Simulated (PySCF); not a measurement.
# C₂H₈NPSi: NMR shifts at several levels of theory

How much do the NMR shifts of C₂H₈NPSi (`C=C[Si@H](N)P`) depend on the level of theory, and what does each level cost?

Programs: PySCF 2.14.0, with density-fitted response routines of our own. Each step states its level of theory. These are calculated values for one molecule in the gas phase, unless marked as measured. Atoms are numbered from 0 throughout.

## 1. The starting structure

13 atoms, charge 0, multiplicity 1; geometry from: GFN2-xTB. The atoms were then displaced at random by about 0.01 Å, so the start is not that level's minimum.

Bonds of the start (Å): C0–C1 1.35, C1–Si2 1.90, Si2–N3 1.72, Si2–P4 2.24, C0–H5 1.08, C0–H6 1.06, C1–H7 1.08, Si2–H8 1.46, N3–H9 0.98, N3–H10 1.04, P4–H11 1.36, P4–H12 1.36.

## 2. Geometry optimisation at PBE0-D3(BJ)/def2-SVP

The job: settings as JSON, then the geometry in Å.

```
{"job": {"xc": "PBE0", "basis": "def2-SVP", "d3": "d3bj", "grid": 1, "shake": 0.01, "kind": "geom"}, "charge": 0, "multiplicity": 1}
C      2.055520    -1.064760     0.382670
C      0.927560    -0.425230     0.766940
Si    -0.332870     0.403580    -0.388480
N     -0.616290     1.962220     0.278230
P     -2.314940    -0.636770    -0.279580
H      2.310840    -1.090950    -0.663830
H      2.722220    -1.517830     1.071420
H      0.716720    -0.390410     1.822170
H      0.225190     0.402740    -1.735640
H      0.084290     2.638910     0.372400
H     -1.536650     2.405710     0.086650
H     -2.426050    -0.821090    -1.627070
H     -1.809730    -1.883020    -0.096200
```

Launch:

```bash
$ OMP_NUM_THREADS=1 python probes_run.py task.json out
```

The driver reads the jobs from task.json and runs them one after another.

Log:

```text
step   0  E = -765.91678327  max force = 0.051131
step   1  E = -765.92531223  max force = 0.010096
step   2  E = -765.92522819  max force = 0.010274
step   3  E = -765.92645682  max force = 0.002983
step   4  E = -765.92653862  max force = 0.001070
step   5  E = -765.92658380  max force = 0.000993
step   6  E = -765.92664590  max force = 0.000576
step   7  E = -765.92672136  max force = 0.000807
step   8  E = -765.92680697  max force = 0.000898
step   9  E = -765.92689165  max force = 0.000901
step  10  E = -765.92697684  max force = 0.000620
step  11  E = -765.92710501  max force = 0.001083
step  12  E = -765.92715884  max force = 0.001882
step  13  E = -765.92727982  max force = 0.001684
step  14  E = -765.92740411  max force = 0.001969
step  15  E = -765.92757282  max force = 0.002942
step  16  E = -765.92768284  max force = 0.002678
step  17  E = -765.92776736  max force = 0.002381
step  18  E = -765.92588764  max force = 0.010565
step  19  E = -765.92787637  max force = 0.003735
step  20  E = -765.92800824  max force = 0.001625
step  21  E = -765.92809557  max force = 0.001038
step  22  E = -765.92801275  max force = 0.003334
step  23  E = -765.92820270  max force = 0.000665
step  24  E = -765.92823522  max force = 0.000355
step  25  E = -765.92828305  max force = 0.000670
step  26  E = -765.92830834  max force = 0.000432
step  27  E = -765.92831418  max force = 0.000174
optimisation converged
```

Wall time 2.3 min (1 thread of Arm Neoverse V2, shared host); peak memory 0.52 GiB.

Step by step: (the energy doesn't fall at every step)

| step | energy from step 0 (eV) | largest force component (eV/Å) |
| --- | --- | --- |
| 0 | 0.0000 | 2.6293 |
| 1 | -0.2321 | 0.5192 |
| 2 | -0.2298 | 0.5283 |
| 3 | -0.2632 | 0.1534 |
| 4 | -0.2655 | 0.0550 |
| 5 | -0.2667 | 0.0511 |
| 6 | -0.2684 | 0.0296 |
| 7 | -0.2704 | 0.0415 |
| 8 | -0.2728 | 0.0462 |
| 9 | -0.2751 | 0.0463 |
| 10 | -0.2774 | 0.0319 |
| 11 | -0.2809 | 0.0557 |
| 12 | -0.2823 | 0.0968 |
| 13 | -0.2856 | 0.0866 |
| 14 | -0.2890 | 0.1013 |
| 15 | -0.2936 | 0.1513 |
| 16 | -0.2966 | 0.1377 |
| 17 | -0.2989 | 0.1224 |
| 18 | -0.2477 | 0.5433 |
| 19 | -0.3019 | 0.1921 |
| 20 | -0.3054 | 0.0836 |
| 21 | -0.3078 | 0.0534 |
| 22 | -0.3056 | 0.1714 |
| 23 | -0.3107 | 0.0342 |
| 24 | -0.3116 | 0.0183 |
| 25 | -0.3129 | 0.0345 |
| 26 | -0.3136 | 0.0222 |
| 27 | -0.3138 | 0.0089 |

Close pairs (by a distance rule), those that changed most:

| bond | before (Å) | after (Å) | change (Å) |
| --- | --- | --- | --- |
| P4–H12 | 1.357 | 1.428 | +0.071 |
| P4–H11 | 1.365 | 1.428 | +0.063 |
| Si2–H8 | 1.458 | 1.496 | +0.038 |
| C0–H6 | 1.060 | 1.096 | +0.036 |
| N3–H9 | 0.979 | 1.014 | +0.036 |
| C1–Si2 | 1.900 | 1.873 | -0.027 |
| N3–H10 | 1.039 | 1.014 | -0.025 |
| Si2–P4 | 2.241 | 2.265 | +0.023 |

The final coordinates are the input of the step that follows.

| at the end point | value |
| --- | --- |
| point group (found at 0.08 Å tolerance) | C1 |
| rotational constants (GHz, main isotopes) | 3.891, 1.981, 1.444 |
| dipole moment (D) | 1.56 |

## 3. Nuclear shieldings: PBE0/6-31G*

The job: settings as JSON, then the geometry in Å.

```
{"job": {"kind": "nmr", "xc": "PBE0", "basis": "6-31G*", "pop": true}, "charge": 0, "multiplicity": 1}
C      1.911331    -1.183026     0.615627
C      0.782319    -0.526836     0.909904
Si    -0.236405     0.370419    -0.381139
N     -0.493537     2.067201    -0.146553
P     -2.317727    -0.519317    -0.309495
H      2.302292    -1.219907    -0.408624
H      2.498948    -1.714565     1.373203
H      0.440641    -0.525624     1.954685
H      0.481072     0.190996    -1.681776
H      0.287779     2.709638    -0.221361
H     -1.151965     2.376956     0.559853
H     -2.630457    -0.199801    -1.665382
H     -1.871358    -1.842169    -0.609770
```

Level: GIAO PBE0/6-31G* NMR shielding, non-relativistic, gas phase.

Log:

```text
coarse grid: 11448 points
cycle   1  E = -766.1716321764  dE =  2.262e-01  |g| = 4.685e-01  |ddm| = 3.175e+00
cycle   2  E = -766.1508301039  dE =  2.080e-02  |g| = 5.598e-01  |ddm| = 9.474e-01
cycle   3  E = -766.2249260065  dE = -7.410e-02  |g| = 6.550e-02  |ddm| = 5.357e-01
cycle   4  E = -766.2259409559  dE = -1.015e-03  |g| = 2.105e-02  |ddm| = 8.248e-02
cycle   5  E = -766.2260503960  dE = -1.094e-04  |g| = 7.132e-03  |ddm| = 2.424e-02
cycle   6  E = -766.2260629086  dE = -1.251e-05  |g| = 2.708e-03  |ddm| = 8.634e-03
cycle   7  E = -766.2260648546  dE = -1.946e-06  |g| = 4.064e-04  |ddm| = 2.938e-03
final grid: 100240 points
cycle   8  E = -766.1659243187  dE = -1.260e-05  |g| = 7.500e-03  |ddm| = 1.879e-02
cycle   9  E = -766.1659182905  dE =  6.028e-06  |g| = 9.195e-03  |ddm| = 1.658e-02
cycle  10  E = -766.1659394713  dE = -2.118e-05  |g| = 7.158e-04  |ddm| = 8.665e-03
cycle  11  E = -766.1659396041  dE = -1.328e-07  |g| = 1.315e-04  |ddm| = 8.347e-04
cycle  12  E = -766.1659396083  dE = -4.158e-09  |g| = 2.441e-05  |ddm| = 1.402e-04
cycle  13  E = -766.1659396084  dE = -1.119e-10  |g| = 1.535e-05  |ddm| = 4.329e-05
converged SCF energy = -766.1659396084

GIAO shielding tensors (ppm)
atom      isotropic    diamagn.    paramagn.     s11        s22        s33       span
  0 C       64.809     256.273    -191.464    -45.874     68.105    172.196    218.070
  1 C       60.249     257.690    -197.440    -48.434     52.991    176.191    224.625
  2 Si     407.484     882.259    -474.775    382.614    409.062    430.778     48.164
  3 N      248.103     320.663     -72.560    223.109    253.537    267.664     44.555
  4 P      610.551     967.720    -357.169    540.799    606.118    684.735    143.936
  5 H       25.979      31.764      -5.786     22.475     25.315     30.147      7.672
  6 H       25.997      28.847      -2.850     23.198     25.335     29.457      6.259
  7 H       25.763      30.404      -4.641     22.952     25.879     28.458      5.506
  8 H       26.432      31.438      -5.007     23.983     24.567     30.745      6.762
  9 H       31.974      29.643       2.331     24.591     27.775     43.556     18.964
 10 H       32.032      29.787       2.245     24.832     29.422     41.842     17.010
 11 H       30.064      29.778       0.286     25.292     27.120     37.779     12.487
 12 H       30.556      30.590      -0.034     25.584     28.131     37.954     12.370
```

Wall time 7.9 s (1 thread of Arm Neoverse V2, shared host); peak memory 0.54 GiB.

Shifts follow as δ = σ(reference) − σ, with reference shieldings (ppm) from runs at the same level and on the same kind of geometry: 1H TMS 31.96, 13C TMS 194.1, 29Si TMS 418.1, 15N NH3 259.4, 31P H3PO4 376.2. The references are single molecules in the gas phase, so shifts against H2O, NH3, PH3, H3PO4 or CFCl3 are not on the usual liquid scales and can be off by tens of ppm. Atoms listed in one row are averaged.

| atoms | environment | σ (ppm) | δ (ppm) |
| --- | --- | --- | --- |
| C1 | alkene CH | 60.2 | 133.9 |
| C0 | terminal =CH2 carbon | 64.8 | 129.3 |
| H7 | hydrogen on an alkene CH | 25.76 | 6.20 |
| H5 | hydrogen on a terminal =CH2 carbon | 25.98 | 5.98 |
| H6 | hydrogen on a terminal =CH2 carbon | 26.00 | 5.97 |
| H8 | hydrogen on a silicon bonded to C, N, P | 26.43 | 5.53 |
| H11, H12 | hydrogen on a phosphorus bonded to Si | 30.31 | 1.65 |
| H9, H10 | hydrogen on a nitrogen bonded to Si | 32.00 | -0.04 |
| Si2 | silicon bonded to C, N, P, H | 407.5 | 10.6 |
| N3 | nitrogen bonded to Si, 2 H | 248.1 | 11.3 |
| P4 | phosphorus bonded to Si, 2 H | 610.6 | -234.3 |

Charges from the same density, by scheme (e):

| atoms | Mulliken | IAO | Hirshfeld | ESP fit |
| --- | --- | --- | --- | --- |
| C0 | -0.37 | -0.26 | -0.07 | -0.38 |
| C1 | -0.31 | -0.45 | -0.15 | -0.21 |
| Si2 | 0.61 | 0.86 | 0.29 | 0.53 |
| N3 | -0.92 | -0.83 | -0.31 | -0.92 |
| P4 | -0.26 | -0.14 | -0.06 | -0.37 |

Mayer bond orders: C0–C1 1.94, C1–Si2 0.93, Si2–N3 1.08, Si2–P4 0.92.

## 4. Shielding tensors: PBE0/6-311+G(2d,p)

Same as in step 3 but for these lines:

```diff
@@ -1,2 +1,2 @@
-{"job": {"kind": "nmr", "xc": "PBE0", "basis": "6-31G*", "pop": true}, "charge": 0, "multiplicity": 1}
+{"job": {"kind": "nmr", "xc": "PBE0", "basis": "6-311+G(2d,p)", "pop": true}, "charge": 0, "multiplicity": 1}
 C      1.911331    -1.183026     0.615627
```

Method: GIAO PBE0/6-311+G(2d,p) NMR shielding, non-relativistic, gas phase.

Log:

```text
coarse grid: 11448 points
cycle   1  E = -766.2282326005  dE =  1.885e-01  |g| = 4.946e-01  |ddm| = 2.887e+00
cycle   2  E = -766.1966325204  dE =  3.160e-02  |g| = 6.143e-01  |ddm| = 1.330e+00
cycle   3  E = -766.2804163652  dE = -8.378e-02  |g| = 7.780e-02  |ddm| = 8.798e-01
cycle   4  E = -766.2815420501  dE = -1.126e-03  |g| = 3.434e-02  |ddm| = 9.340e-02
cycle   5  E = -766.2818286316  dE = -2.866e-04  |g| = 7.328e-03  |ddm| = 3.234e-02
cycle   6  E = -766.2818387467  dE = -1.012e-05  |g| = 4.218e-03  |ddm| = 8.790e-03
cycle   7  E = -766.2818429790  dE = -4.232e-06  |g| = 7.743e-04  |ddm| = 4.028e-03
final grid: 100240 points
cycle   8  E = -766.2793085974  dE = -3.125e-05  |g| = 7.668e-03  |ddm| = 6.290e-02
cycle   9  E = -766.2793012118  dE =  7.386e-06  |g| = 9.509e-03  |ddm| = 1.880e-02
cycle  10  E = -766.2793222388  dE = -2.103e-05  |g| = 8.527e-04  |ddm| = 1.007e-02
cycle  11  E = -766.2793223866  dE = -1.478e-07  |g| = 2.646e-04  |ddm| = 1.160e-03
cycle  12  E = -766.2793224037  dE = -1.706e-08  |g| = 8.210e-05  |ddm| = 2.851e-04
cycle  13  E = -766.2793224050  dE = -1.353e-09  |g| = 3.618e-05  |ddm| = 1.018e-04
cycle  14  E = -766.2793224053  dE = -3.324e-10  |g| = 5.936e-06  |ddm| = 3.589e-05
converged SCF energy = -766.2793224053

GIAO shielding tensors (ppm)
atom      isotropic    diamagn.    paramagn.     s11        s22        s33       span
  0 C       48.656     256.252    -207.596    -72.513     52.694    165.788    238.301
  1 C       38.153     258.585    -220.432    -84.347     31.470    167.336    251.683
  2 Si     350.885     879.574    -528.689    322.975    350.950    378.731     55.756
  3 N      240.161     321.685     -81.523    216.827    245.142    258.515     41.688
  4 P      580.265     967.700    -387.435    502.418    587.011    651.366    148.948
  5 H       25.362      32.756      -7.394     21.680     24.937     29.468      7.788
  6 H       25.296      29.792      -4.496     22.407     24.620     28.861      6.454
  7 H       24.966      31.651      -6.684     20.930     25.626     28.343      7.413
  8 H       25.939      30.506      -4.566     23.871     24.191     29.755      5.884
  9 H       31.255      32.204      -0.948     24.457     27.254     42.055     17.598
 10 H       31.305      32.285      -0.980     24.652     28.851     40.411     15.758
 11 H       29.480      29.112       0.368     24.841     26.650     36.950     12.109
 12 H       29.975      29.942       0.033     25.096     27.544     37.286     12.190
```

Run time: 21 s. Hardware: 1 thread of Arm Neoverse V2, shared host; peak memory 0.93 GiB.

In short: δ C1 148.3, C0 137.8, Si2 -6.5, N3 21.7, H7 6.54, H6 6.21 ppm.

## 5. NMR shieldings: PBE0/def2-SVP

Same as in step 4 but for these lines:

```diff
@@ -1,2 +1,2 @@
-{"job": {"kind": "nmr", "xc": "PBE0", "basis": "6-311+G(2d,p)", "pop": true}, "charge": 0, "multiplicity": 1}
+{"job": {"kind": "nmr", "xc": "PBE0", "basis": "def2-SVP", "pop": true}, "charge": 0, "multiplicity": 1}
 C      1.911331    -1.183026     0.615627
```

Method: GIAO PBE0/def2-SVP NMR shielding, non-relativistic, gas phase.

Log:

```text
coarse grid: 11448 points
cycle   1  E = -765.7822130198  dE =  1.782e-01  |g| = 4.457e-01  |ddm| = 3.441e+00
cycle   2  E = -765.7611802795  dE =  2.103e-02  |g| = 5.419e-01  |ddm| = 9.606e-01
cycle   3  E = -765.8296071883  dE = -6.843e-02  |g| = 5.964e-02  |ddm| = 5.537e-01
cycle   4  E = -765.8304302287  dE = -8.230e-04  |g| = 2.232e-02  |ddm| = 8.471e-02
cycle   5  E = -765.8305560455  dE = -1.258e-04  |g| = 6.926e-03  |ddm| = 2.506e-02
cycle   6  E = -765.8305676385  dE = -1.159e-05  |g| = 2.647e-03  |ddm| = 8.968e-03
cycle   7  E = -765.8305695029  dE = -1.864e-06  |g| = 4.340e-04  |ddm| = 2.955e-03
final grid: 100240 points
cycle   8  E = -765.9175500953  dE = -1.257e-05  |g| = 6.887e-03  |ddm| = 2.277e-02
cycle   9  E = -765.9175447838  dE =  5.311e-06  |g| = 8.442e-03  |ddm| = 1.577e-02
cycle  10  E = -765.9175624868  dE = -1.770e-05  |g| = 6.453e-04  |ddm| = 8.579e-03
cycle  11  E = -765.9175625928  dE = -1.061e-07  |g| = 1.127e-04  |ddm| = 7.770e-04
cycle  12  E = -765.9175625959  dE = -3.043e-09  |g| = 3.997e-05  |ddm| = 1.416e-04
cycle  13  E = -765.9175625962  dE = -3.088e-10  |g| = 2.216e-05  |ddm| = 5.699e-05
converged SCF energy = -765.9175625962

GIAO shielding tensors (ppm)
atom      isotropic    diamagn.    paramagn.     s11        s22        s33       span
  0 C       60.748     252.518    -191.770    -54.550     62.299    174.495    229.045
  1 C       54.682     258.583    -203.901    -59.064     44.183    178.928    237.992
  2 Si     417.649     882.984    -465.335    394.296    421.144    437.507     43.212
  3 N      252.799     312.101     -59.302    225.732    259.191    273.475     47.743
  4 P      633.946     965.674    -331.728    559.437    639.229    703.173    143.737
  5 H       25.434      32.427      -6.992     21.526     25.051     29.726      8.201
  6 H       25.365      28.986      -3.621     22.313     24.813     28.969      6.656
  7 H       25.118      31.874      -6.756     21.584     25.409     28.362      6.779
  8 H       26.086      31.795      -5.710     23.763     24.208     30.286      6.523
  9 H       31.192      30.336       0.856     23.651     27.135     42.791     19.140
 10 H       31.188      30.512       0.677     23.845     28.618     41.102     17.257
 11 H       29.596      29.093       0.503     24.825     26.554     37.409     12.584
 12 H       30.105      30.015       0.089     25.175     27.659     37.480     12.306
```

Wall time 9.1 s (1 thread of Arm Neoverse V2, shared host); peak memory 0.64 GiB.

Key values: δ C1 139.0, C0 133.0, Si2 -10.5, N3 17.0, H7 6.22, H6 5.98 ppm.

## 6. Nuclear shieldings: PBE0/def2-TZVP

Same as in step 5 but for these lines:

```diff
@@ -1,2 +1,2 @@
-{"job": {"kind": "nmr", "xc": "PBE0", "basis": "def2-SVP", "pop": true}, "charge": 0, "multiplicity": 1}
+{"job": {"kind": "nmr", "xc": "PBE0", "basis": "def2-TZVP", "pop": true}, "charge": 0, "multiplicity": 1}
 C      1.911331    -1.183026     0.615627
```

Level: GIAO PBE0/def2-TZVP NMR shielding, non-relativistic, gas phase.

Log:

```text
coarse grid: 11448 points
cycle   1  E = -766.2464592800  dE =  1.949e-01  |g| = 4.908e-01  |ddm| = 2.591e+00
cycle   2  E = -766.2164614342  dE =  3.000e-02  |g| = 6.143e-01  |ddm| = 9.422e-01
cycle   3  E = -766.3002645796  dE = -8.380e-02  |g| = 7.047e-02  |ddm| = 6.054e-01
cycle   4  E = -766.3012205748  dE = -9.560e-04  |g| = 3.224e-02  |ddm| = 7.721e-02
cycle   5  E = -766.3014686536  dE = -2.481e-04  |g| = 7.740e-03  |ddm| = 2.466e-02
cycle   6  E = -766.3014812980  dE = -1.264e-05  |g| = 3.871e-03  |ddm| = 7.658e-03
cycle   7  E = -766.3014848313  dE = -3.533e-06  |g| = 7.837e-04  |ddm| = 2.846e-03
final grid: 100240 points
cycle   8  E = -766.2921739781  dE = -3.219e-05  |g| = 8.080e-03  |ddm| = 3.791e-02
cycle   9  E = -766.2921662744  dE =  7.704e-06  |g| = 9.848e-03  |ddm| = 1.462e-02
cycle  10  E = -766.2921884878  dE = -2.221e-05  |g| = 8.890e-04  |ddm| = 7.841e-03
cycle  11  E = -766.2921886375  dE = -1.497e-07  |g| = 2.958e-04  |ddm| = 9.169e-04
cycle  12  E = -766.2921886594  dE = -2.189e-08  |g| = 8.018e-05  |ddm| = 2.330e-04
cycle  13  E = -766.2921886606  dE = -1.207e-09  |g| = 3.956e-05  |ddm| = 6.849e-05
cycle  14  E = -766.2921886610  dE = -4.013e-10  |g| = 5.831e-06  |ddm| = 2.901e-05
converged SCF energy = -766.2921886610

GIAO shielding tensors (ppm)
atom      isotropic    diamagn.    paramagn.     s11        s22        s33       span
  0 C       47.260     254.098    -206.838    -75.784     51.653    165.910    241.694
  1 C       37.508     254.857    -217.349    -85.604     30.489    167.640    253.244
  2 Si     339.676     876.103    -536.427    310.567    339.976    368.485     57.917
  3 N      241.944     313.005     -71.061    217.200    247.766    260.866     43.666
  4 P      569.843     966.931    -397.088    490.171    573.726    645.633    155.461
  5 H       25.295      31.797      -6.502     21.498     24.925     29.462      7.965
  6 H       25.261      29.219      -3.959     22.256     24.673     28.853      6.597
  7 H       24.960      31.383      -6.423     20.812     25.735     28.334      7.522
  8 H       25.862      31.082      -5.219     23.847     24.106     29.634      5.787
  9 H       31.233      29.993       1.240     24.407     27.158     42.135     17.728
 10 H       31.254      30.146       1.108     24.559     28.744     40.458     15.899
 11 H       29.504      29.125       0.378     25.000     26.715     36.796     11.796
 12 H       29.982      29.857       0.124     25.247     27.615     37.083     11.835
```

Run time: 25 s. Hardware: 1 thread of Arm Neoverse V2, shared host; peak memory 0.98 GiB.

In short: δ C1 149.1, C0 139.4, Si2 -8.1, N3 24.0, H7 6.52, H6 6.22 ppm.

## 7. Shielding tensors: PBE0/cc-pVDZ

Same as in step 6 but for these lines:

```diff
@@ -1,2 +1,2 @@
-{"job": {"kind": "nmr", "xc": "PBE0", "basis": "def2-TZVP", "pop": true}, "charge": 0, "multiplicity": 1}
+{"job": {"kind": "nmr", "xc": "PBE0", "basis": "cc-pVDZ", "pop": true}, "charge": 0, "multiplicity": 1}
 C      1.911331    -1.183026     0.615627
```

Level: GIAO PBE0/cc-pVDZ NMR shielding, non-relativistic, gas phase.

Log:

```text
coarse grid: 11448 points
cycle   1  E = -766.1497017777  dE =  2.561e-01  |g| = 4.561e-01  |ddm| = 6.282e+00
cycle   2  E = -766.1269692322  dE =  2.273e-02  |g| = 5.569e-01  |ddm| = 1.634e+00
cycle   3  E = -766.1993167499  dE = -7.235e-02  |g| = 6.177e-02  |ddm| = 8.562e-01
cycle   4  E = -766.2002301567  dE = -9.134e-04  |g| = 2.140e-02  |ddm| = 1.353e-01
cycle   5  E = -766.2003448825  dE = -1.147e-04  |g| = 6.942e-03  |ddm| = 4.350e-02
cycle   6  E = -766.2003566927  dE = -1.181e-05  |g| = 2.672e-03  |ddm| = 1.472e-02
cycle   7  E = -766.2003585944  dE = -1.902e-06  |g| = 4.567e-04  |ddm| = 4.428e-03
final grid: 100240 points
cycle   8  E = -766.2151652115  dE = -1.167e-05  |g| = 7.395e-03  |ddm| = 4.724e-02
cycle   9  E = -766.2151589764  dE =  6.235e-06  |g| = 9.089e-03  |ddm| = 2.862e-02
cycle  10  E = -766.2151797089  dE = -2.073e-05  |g| = 6.921e-04  |ddm| = 1.535e-02
cycle  11  E = -766.2151798303  dE = -1.214e-07  |g| = 1.354e-04  |ddm| = 1.297e-03
cycle  12  E = -766.2151798346  dE = -4.271e-09  |g| = 5.370e-05  |ddm| = 2.444e-04
cycle  13  E = -766.2151798352  dE = -6.298e-10  |g| = 2.363e-05  |ddm| = 1.052e-04
converged SCF energy = -766.2151798352

GIAO shielding tensors (ppm)
atom      isotropic    diamagn.    paramagn.     s11        s22        s33       span
  0 C       63.685     254.064    -190.379    -51.403     67.234    175.224    226.627
  1 C       56.652     255.043    -198.390    -56.730     48.130    178.557    235.287
  2 Si     425.962     885.534    -459.572    402.972    429.575    445.338     42.366
  3 N      256.431     308.719     -52.288    228.617    262.245    278.432     49.815
  4 P      632.541     968.090    -335.550    558.970    636.613    702.039    143.069
  5 H       25.261      32.554      -7.293     21.446     24.803     29.533      8.087
  6 H       25.217      28.719      -3.503     22.182     24.613     28.855      6.673
  7 H       24.980      31.610      -6.630     21.320     25.465     28.156      6.837
  8 H       26.114      32.177      -6.063     23.672     24.156     30.513      6.841
  9 H       31.208      30.230       0.978     23.714     27.079     42.830     19.116
 10 H       31.204      30.376       0.827     23.790     28.757     41.063     17.272
 11 H       29.666      29.219       0.447     24.934     26.670     37.394     12.460
 12 H       30.156      30.209      -0.053     25.202     27.743     37.522     12.319
```

Wall time 10 s (1 thread of Arm Neoverse V2, shared host); peak memory 0.66 GiB.

This run: δ C1 140.1, C0 133.1, Si2 -7.4, N3 16.7, H7 6.31, H6 6.07 ppm.

(Part 1 of 2 ends here.)
